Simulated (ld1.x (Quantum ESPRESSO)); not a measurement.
# Pseudopotential generation for lutetium: ultrasoft, PBEsol

Do these settings give a usable potential? It is generated, then checked for transferability, scattering, ghosts and hardness.

Method: ld1.x (Quantum ESPRESSO) 7.5, PBEsol, scalar-relativistic.

**1. The design**

The settings as typed:

* element: lutetium (Lu, Z = 71)
* type: ultrasoft
* frozen core: [Kr]
* valence charge: 35
* reference configuration: 4d10 4f14 5s2 5p6 5d1 6s1 6p0 (charge +1)
* partial waves: 5s (bound): rcut 1.90, rcutus 2.15 bohr; 6s (bound): rcut 1.90, rcutus 2.15 bohr; 5p (bound): rcut 1.80, rcutus 2.10 bohr; 6p (bound, empty): rcut 1.80, rcutus 2.10 bohr; 4d (bound): rcut 0.75, rcutus 1.05 bohr; 5d (bound): rcut 0.75, rcutus 1.05 bohr; 4f (bound): rcut 1.20, rcutus 1.35 bohr; 4f channel at 1.95 Ry: rcut 1.20, rcutus 1.35 bohr
* local potential: all-electron potential smoothed inside 1.05 bohr (lloc = -1)
* core correction: Bessel-smoothed model core inside 0.80 bohr
* augmentation charge: PSQ, inside the norm-conserving radii

The outer shells as boxes (Hund's rule for the drawing; the calculation is spin-unpolarised):

```
[Kr] core
4d [↑↓][↑↓][↑↓][↑↓][↑↓]
4f [↑↓][↑↓][↑↓][↑↓][↑↓][↑↓][↑↓]
5s [↑↓]
5p [↑↓][↑↓][↑↓]
5d [↑ ][  ][  ][  ][  ]
6s [↑ ]
6p [  ][  ][  ]
```

**2. The generation run**

Lu.in reads:

```
 &input
   title='Lu', zed=71., rel=1, dft='PBESOL', iswitch=3,
   config='[Xe] 4f14 5d1 6s1 6p0',
   nld=4, rlderiv=2.35, eminld=-17.0, emaxld=5.0, deld=0.04
 /
 &inputp
   pseudotype=3, tm=.true., lloc=-1, rcloc=1.05,
   nlcc=.true., new_core_ps=.true., rcore=0.80,
   which_augfun='PSQ', rmatch_augfun_nc=.true.,
   file_pseudopw='Lu.UPF', file_wfcaegen='ae.wfc', file_wfcncgen='nc.wfc', file_beta='beta', file_chi='chi', file_wfcusgen='us.wfc'
 /
8
5S  1  0   2.00   0.00  1.90  2.15  0.0
6S  2  0   1.00   0.00  1.90  2.15  0.0
5P  2  1   6.00   0.00  1.80  2.10  0.0
6P  3  1   0.00   0.00  1.80  2.10  0.0
4D  3  2  10.00   0.00  0.75  1.05  0.0
5D  4  2   1.00   0.00  0.75  1.05  0.0
4F  4  3  14.00   0.00  1.20  1.35  0.0
4F  4  3   0.00   1.95  1.20  1.35  0.0
 &test
   configts(1)='4d10 4f14 5s2 5p6 5d1 6s1 6p0'
 /
```

Command:

```sh
$ ld1.x < Lu.in > Lu.out
```

Output in Lu.out (without the banner and most projector matrices):

```text
     Program LD1 v.7.5
     --------------------------- All-electron run ----------------------------

     Lu
     scalar relativistic calculation

     atomic number is 71.00
     dft =PBESOL   lsd =0 sic =0 latt =0  beta=0.20 tr2=1.0E-14
     Exchange-correlation= PBESOL
                           (   1   4  10   8   0   0   0)
     mesh =1271 r(mesh) = 100.71756 a.u. xmin = -7.00 dx = 0.01250
     1 Ry =  13.60569312 eV, c = 137.03599908

     n l     nl                  e(Ry)          e(Ha)          e(eV)
     1 0     1S 1( 2.00)     -4647.2540     -2323.6270    -63229.1113
     2 0     2S 1( 2.00)      -791.5038      -395.7519    -10768.9572
     2 1     2P 1( 6.00)      -696.4124      -348.2062     -9475.1738
     3 0     3S 1( 2.00)      -179.7377       -89.8689     -2445.4562
     3 1     3P 1( 6.00)      -151.2082       -75.6041     -2057.2920
     4 0     4S 1( 2.00)       -36.1548       -18.0774      -491.9118
     4 1     4P 1( 6.00)       -26.7936       -13.3968      -364.5450
     3 2     3D 1(10.00)      -116.9579       -58.4789     -1591.2928
     5 0     5S 1( 2.00)        -4.9852        -2.4926       -67.8265
     5 1     5P 1( 6.00)        -2.8238        -1.4119       -38.4193
     4 2     4D 1(10.00)       -14.5892        -7.2946      -198.4956
     4 3     4F 1(14.00)        -1.2041        -0.6021       -16.3827
     5 2     5D 1( 1.00)        -0.5808        -0.2904        -7.9021
     6 0     6S 1( 1.00)        -0.7517        -0.3758       -10.2271
     6 1     6P 1( 0.00)        -0.4401        -0.2200        -5.9873

     final scf error:  8.5E-15 reached in  29 iterations

     Etot =  -29117.226674 Ry,  -14558.613337 Ha, -396160.050714 eV

     Ekin =   31818.038742 Ry,   15909.019371 Ha,  432906.470898 eV
     Encl =  -71732.358781 Ry,  -35866.179391 Ha, -975968.460565 eV
     Eh   =   11388.135939 Ry,    5694.067970 Ha,  154943.482833 eV
     Exc  =    -591.042574 Ry,    -295.521287 Ha,   -8041.543880 eV

     normalization and overlap integrals

     s(1S/1S) =  1.000000  <r> =   0.0193  <r2> =    0.0005  r(max) =   0.0121
     s(2S/2S) =  1.000000  <r> =   0.0818  <r2> =    0.0079  r(max) =   0.0689
     s(2P/2P) =  1.000000  <r> =   0.0729  <r2> =    0.0065  r(max) =   0.0564
     s(3S/3S) =  1.000000  <r> =   0.2127  <r2> =    0.0517  r(max) =   0.1969
     s(3P/3P) =  1.000000  <r> =   0.2124  <r2> =    0.0523  r(max) =   0.1920
     s(4S/4S) =  1.000000  <r> =   0.4780  <r2> =    0.2581  r(max) =   0.4437
     s(4P/4P) =  1.000000  <r> =   0.5080  <r2> =    0.2937  r(max) =   0.4664
     s(3D/3D) =  1.000000  <r> =   0.1925  <r2> =    0.0435  r(max) =   0.1572
     s(5S/5S) =  1.000000  <r> =   1.1710  <r2> =    1.5450  r(max) =   1.0380
     s(5P/5P) =  1.000000  <r> =   1.3929  <r2> =    2.2106  r(max) =   1.1910
     s(4D/4D) =  1.000000  <r> =   0.5477  <r2> =    0.3483  r(max) =   0.4782
     s(4F/4F) =  1.000000  <r> =   0.7238  <r2> =    0.6975  r(max) =   0.4664
     s(5D/5D) =  1.000000  <r> =   2.4913  <r2> =    7.5290  r(max) =   1.7992
     s(6S/6S) =  1.000000  <r> =   3.3439  <r2> =   12.6005  r(max) =   2.9295
     s(6P/6P) =  1.000000  <r> =   4.3886  <r2> =   21.7638  r(max) =   3.8088

     ------------------------ End of All-electron run ------------------------

     --------------------- Generating US pseudopotential ---------------------

      Generating local potential from pseudized AE potential:
      Matching radius rcloc =   1.0500

      Local pseudo, rcloc= 1.038 Estimated cut-off energy=    22.88 Ry

      Computing core charge for nlcc:

       r > 0.81 : true rho core
      Core charge pseudized with two Bessel functions
      Integrated core pseudo-charge :   9.89
      Wfc-us  5S rcutus= 2.143  Estimated cut-off energy=    12.38 Ry
      Wfc-us  6S rcutus= 2.143  Estimated cut-off energy=    25.31 Ry
      Wfc-us  5P rcutus= 2.090  Estimated cut-off energy=    19.32 Ry
      Wfc-us  6P rcutus= 2.090  Estimated cut-off energy=    35.31 Ry
      Wfc-us  4D rcutus= 1.038  Estimated cut-off energy=   115.65 Ry
      Wfc-us  5D rcutus= 1.038  Estimated cut-off energy=    94.00 Ry
      Wfc-us  4F rcutus= 1.367  Estimated cut-off energy=    85.91 Ry
      Wfc-us  4F rcutus= 1.367  Estimated cut-off energy=    73.49 Ry

     Q pseudized with Bessel functions
     Expected ecutrho=    1093.2697 due to l1=  2   l2=  3

     ------------------- End of pseudopotential generation -------------------

     [... the all-electron block is printed once more ...]


     Computing logarithmic derivative in   2.35394
     Computing logarithmic derivative in   2.35394
     Computing the partial wave expansion
     R is outside the sphere for l=    0 j= 0.00
     R is outside the sphere for l=    0 j= 0.00
     R is outside the sphere for l=    1 j= 0.00
     R is outside the sphere for l=    1 j= 0.00
     R is outside the sphere for l=    2 j= 0.00
     R is outside the sphere for l=    2 j= 0.00
     R is outside the sphere for l=    3 j= 0.00
     R is outside the sphere for l=    3 j= 0.00

     ---------------------- Testing the pseudopotential ----------------------

     Lu
     scalar relativistic calculation

     atomic number is 71.00   valence charge is 35.00
     dft =PBESOL   lsd =0 sic =0 latt =0  beta=0.20 tr2=1.0E-14
     mesh =1271 r(mesh) = 100.71756 xmin = -7.00 dx = 0.01250

     n l     nl             e AE (Ry)        e PS (Ry)    De AE-PS (Ry)
     3 2     4D   1(10.00)      -14.58916      -14.58914       -0.00001
     4 3     4F   1(14.00)       -1.20411       -1.20409       -0.00001
     1 0     5S   1( 2.00)       -4.98515       -4.98513       -0.00002
     2 1     5P   1( 6.00)       -2.82377       -2.82375       -0.00002
     4 2     5D   1( 1.00)       -0.58079       -0.58072       -0.00008
     2 0     6S   1( 1.00)       -0.75168       -0.75167       -0.00001
     3 1     6P   1( 0.00)       -0.44006       -0.44005       -0.00000

     eps = 1.1E-15  iter =  6

     Etot =  -29117.226674 Ry,  -14558.613337 Ha, -396160.050714 eV
     Etotps = -1433.665253 Ry,    -716.832626 Ha,  -19506.009468 eV

     Ekin =     183.963812 Ry,      91.981906 Ha,    2502.955172 eV
     Encl =   -3134.383024 Ry,   -1567.191512 Ha,  -42645.453553 eV
     Ehrt =    1230.985442 Ry,     615.492721 Ha,   16748.410164 eV
     Ecxc =    -138.649870 Ry,     -69.324935 Ha,   -1886.427584 eV
     (Ecc =     -30.795351 Ry,     -15.397676 Ha,    -418.992099 eV)
     Epseu=     424.418387 Ry,     212.209194 Ha,    5774.506333 eV

     ---------------------- End of pseudopotential test ----------------------
```

Wall time 1.9 s (1 thread of Neoverse-V2, shared host). (Generation and the later configuration tests together.)

Partial waves on a coarse radial grid (AE all-electron, PS pseudo):

```
r (bohr)    5d AE    5d PS    6s AE    6s PS
   0.108   0.1678  -0.0007   0.0505   0.2064
   0.215   0.0220  -0.0044   0.0528   0.3957
   0.322  -0.2000  -0.0093  -0.1530   0.5565
   0.430  -0.2611  -0.0075  -0.1590   0.6789
   0.538  -0.1872   0.0131  -0.0225   0.7542
   0.645  -0.0535   0.0616   0.1314   0.7798
   0.752   0.0927   0.1398   0.2420   0.7582
   0.860   0.2291   0.2403   0.2943   0.6940
   0.968   0.3453   0.3459   0.2930   0.5957
   1.075   0.4384   0.4384   0.2518   0.4751
   1.182   0.5110   0.5110   0.1841   0.3417
   1.290   0.5658   0.5658   0.1001   0.2041
   1.398   0.6051   0.6051   0.0091   0.0717
   1.505   0.6313   0.6313  -0.0817  -0.0484
   1.612   0.6473   0.6473  -0.1690  -0.1545
   1.720   0.6550   0.6550  -0.2508  -0.2465
   1.828   0.6561   0.6561  -0.3247  -0.3244
   1.935   0.6519   0.6519  -0.3893  -0.3897
   2.042   0.6437   0.6437  -0.4452  -0.4453
   2.150   0.6323   0.6323  -0.4928  -0.4928
   2.258   0.6184   0.6184  -0.5322  -0.5322
   2.365   0.6030   0.6030  -0.5636  -0.5636
   2.472   0.5862   0.5862  -0.5879  -0.5879
   2.580   0.5684   0.5684  -0.6060  -0.6060
   2.688   0.5499   0.5499  -0.6183  -0.6183
   2.795   0.5312   0.5312  -0.6253  -0.6253
```

**3. Configuration tests**

Lu.test.in reads:

```
 &input
   title='Lu', zed=71., rel=1, dft='PBESOL', iswitch=2,
   config='[Xe] 4f14 5d1 6s1 6p0'
 /
 &test
   file_pseudo='Lu.UPF', nconf=8,
   configts(1)='4d10 4f14 5s2 5p6 5d1 6s1 6p0',
   configts(2)='4d10 4f14 5s2 5p6 5d1 6s2 6p0',
   configts(3)='4d10 4f14 5s2 5p6 5d1 6s0 6p0',
   configts(4)='4d10 4f14 5s2 5p6 5d0 6s0 6p0',
   configts(5)='4d10 4f14 5s2 5p6 5d0 6s2 6p1',
   configts(6)='4d10 4f14 5s2 5p6 5d1 6s1.5 6p0',
   configts(7)='4d10 4f13 5s2 5p6 5d1 6s2 6p0',
   configts(8)='4d10 4f14 5s2 5p6 5d0 6s2 6p0'
 /
```

Command:

```sh
$ ld1.x < Lu.test.in > Lu.test.out
```

Lu.test.out, the pseudopotential blocks, each with the warnings that came before it (excerpt; [...] marks lines left out):

```text
     ---------------------- Testing the pseudopotential ----------------------

     Lu
     scalar relativistic calculation

     atomic number is 71.00   valence charge is 35.00
     dft =PBESOL   lsd =0 sic =0 latt =0  beta=0.20 tr2=1.0E-14
     mesh =1271 r(mesh) = 100.71756 xmin = -7.00 dx = 0.01250

     n l     nl             e AE (Ry)        e PS (Ry)    De AE-PS (Ry)
     3 2     4D   1(10.00)      -14.58916      -14.58914       -0.00001
     4 3     4F   1(14.00)       -1.20411       -1.20409       -0.00001
     1 0     5S   1( 2.00)       -4.98515       -4.98513       -0.00002
     2 1     5P   1( 6.00)       -2.82377       -2.82375       -0.00002
     4 2     5D   1( 1.00)       -0.58079       -0.58072       -0.00008
     2 0     6S   1( 1.00)       -0.75168       -0.75167       -0.00001
     3 1     6P   1( 0.00)       -0.44006       -0.44005       -0.00000

     eps = 1.1E-15  iter =  6

     Etot =  -29117.226674 Ry,  -14558.613337 Ha, -396160.050714 eV
     Etotps = -1433.665253 Ry,    -716.832626 Ha,  -19506.009469 eV

     Ekin =     183.963812 Ry,      91.981906 Ha,    2502.955172 eV
     Encl =   -3134.383024 Ry,   -1567.191512 Ha,  -42645.453553 eV
     Ehrt =    1230.985442 Ry,     615.492721 Ha,   16748.410164 eV
     Ecxc =    -138.649870 Ry,     -69.324935 Ha,   -1886.427584 eV
     (Ecc =     -30.795351 Ry,     -15.397676 Ha,    -418.992099 eV)
     Epseu=     424.418387 Ry,     212.209194 Ha,    5774.506333 eV

     ---------------------- End of pseudopotential test ----------------------

     Warning: n=1, l=0 expected 0 nodes, found 1
     Warning: n=3, l=2 expected 0 nodes, found 1
     Warning: n=4, l=3 expected 0 nodes, found 1
     ---------------------- Testing the pseudopotential ----------------------

     Lu
     [...]
     n l     nl             e AE (Ry)        e PS (Ry)    De AE-PS (Ry)
     3 2     4D   1(10.00)      -14.09431      -14.13875        0.04444  !
     4 3     4F   1(14.00)       -0.70939       -0.74484        0.03545  !
     1 0     5S   1( 2.00)       -4.48969       -4.50407        0.01439  !
     2 1     5P   1( 6.00)       -2.32834       -2.33549        0.00715  !
     4 2     5D   1( 1.00)       -0.12991       -0.13429        0.00438
     2 0     6S   1( 2.00)       -0.34365       -0.33918       -0.00447
     3 1     6P   1( 0.00)       -0.09697       -0.09928        0.00231

     eps = 7.3E-15  iter = 14

     Etot =  -29117.769752 Ry,  -14558.884876 Ha, -396167.439666 eV
     Etotps = -1434.205238 Ry,    -717.102619 Ha,  -19513.356338 eV
     dEtot_ae =      -0.543078 Ry
     dEtot_ps =      -0.539985 Ry,   Delta E=      -0.003093 Ry

     [...]
     ---------------------- End of pseudopotential test ----------------------
```

6 tests gave no usable energy difference (4d10 4f14 5s2 5p6 5d1 6s0 6p0; 4d10 4f14 5s2 5p6 5d0 6s0 6p0; 4d10 4f14 5s2 5p6 5d0 6s2 6p1; 4d10 4f14 5s2 5p6 5d1 6s1.5 6p0; others); the test run stopped with "negative rho".

Excitation and ionisation energies from 4d10 4f14 5s2 5p6 5d1 6s1 6p0, with the error of the potential. A star marks tests that logged a warning.

| valence configuration | charge | ΔE all-electron (eV) | error AE − PS (meV) |
| --- | --- | --- | --- |
| 4d10 4f14 5s2 5p6 5d1 6s2 6p0 * | 0 | -7.389 | -42 |

**4. Logarithmic derivatives**

Taken from the files of the generation run. The phase is arctan(r·u′/u) with u = r·R, unwrapped, with energies in Ry. A pole is an energy at which the radial function vanishes at the test radius. The pseudo phase is shifted by a multiple of π to meet the all-electron one at the reference energy. Levels narrower than the energy grid can be missing from the poles. Left out: s, p, where the overlap operator is not positive , so their phases aren't trusted. The last column is the largest difference on the grid between −1 and +1 Ry.

| channel | radius (bohr) | reference (Ry) | poles AE | poles PS | window around the reference with phases within 0.05 rad (Ry) | largest difference near zero (rad) |
| --- | --- | --- | --- | --- | --- | --- |
| d | 2.35 | -0.58 | -14.58, 0.87 | -14.58, 0.87 | below 4.3 | 0.000 |
| f | 2.35 | -1.20 | -1.16, 4.88 | -1.16, 4.89 | the whole range | 0.000 |

Phases (rad) along the scan:

```
E (Ry)    d AE    d PS    f AE    f PS
-17.00   1.465   1.465   1.469   1.469
-16.04   1.462   1.462   1.466   1.466
-15.08   1.458   1.458   1.463   1.463
-14.12  -1.687  -1.687   1.460   1.460
-13.16  -1.692  -1.692   1.456   1.456
-12.20  -1.696  -1.696   1.452   1.452
-11.24  -1.702  -1.702   1.447   1.447
-10.28  -1.709  -1.709   1.441   1.441
 -9.32  -1.716  -1.716   1.435   1.435
 -8.36  -1.725  -1.725   1.428   1.428
 -7.40  -1.736  -1.736   1.420   1.420
 -6.44  -1.750  -1.750   1.410   1.410
 -5.48  -1.769  -1.769   1.397   1.397
 -4.52  -1.794  -1.794   1.381   1.381
 -3.56  -1.833  -1.833   1.360   1.360
 -2.60  -1.905  -1.905   1.328   1.328
 -1.64  -2.096  -2.096   1.254   1.254
 -0.68  -3.396  -3.395  -1.859  -1.858
  0.28  -4.569  -4.569  -2.009  -2.009
  1.24  -4.769  -4.769  -2.400  -2.399
  2.20  -4.888  -4.886  -3.797  -3.797
  3.16  -5.045  -5.040  -4.452  -4.451
  4.12  -5.492  -5.461  -4.635  -4.634
```

**5. Cutoff and ghost test in a Bessel basis**

This step uses the generator's waves and projectors in a separate script. Basis: spherical Bessel functions vanishing at 20 bohr, q² up to the cutoff; potential fixed at the reference.

No cutoffs are read. The overlap operator is not positive in s, p (lowest eigenvalue -0.248), so the test is not defined there. The ghost test is not conclusive.

**6. Summary of results**

```
                                                quantity                                                                                       value
                                                 cutoffs                                                                              not determined
                                            bound ghosts                                                                              not determined
                            largest test error (AE − PS)  -42 meV, for 4d10 4f14 5s2 5p6 5d1 6s2 6p0 (this test logged a warning) (6 tests unsolved)
largest phase difference near zero energy, channels read                                                                                   0.000 rad
         lowest eigenvalue of the overlap (Bessel basis)                                                                                  -0.248 (p)
               density cutoff estimated by the generator                                                                                     1093 Ry
```

The overlap operator is not positive definite in s, p, so a plane-wave run would break down once the basis is large enough. The worst unpolarised test, 4d10 4f14 5s2 5p6 5d1 6s2 6p0, is off by 42 meV on 7.4 eV; by total energies transferability rates as fair where solved. The test run broke off, so later configurations gave nothing; the verdict rests on few tests. No cutoffs are read. Ghosts could not be judged. Near zero energy the phases of the channels with partial waves that could be evaluated agree within 0.001 rad. All of this concerns the isolated atom, not yet a solid.
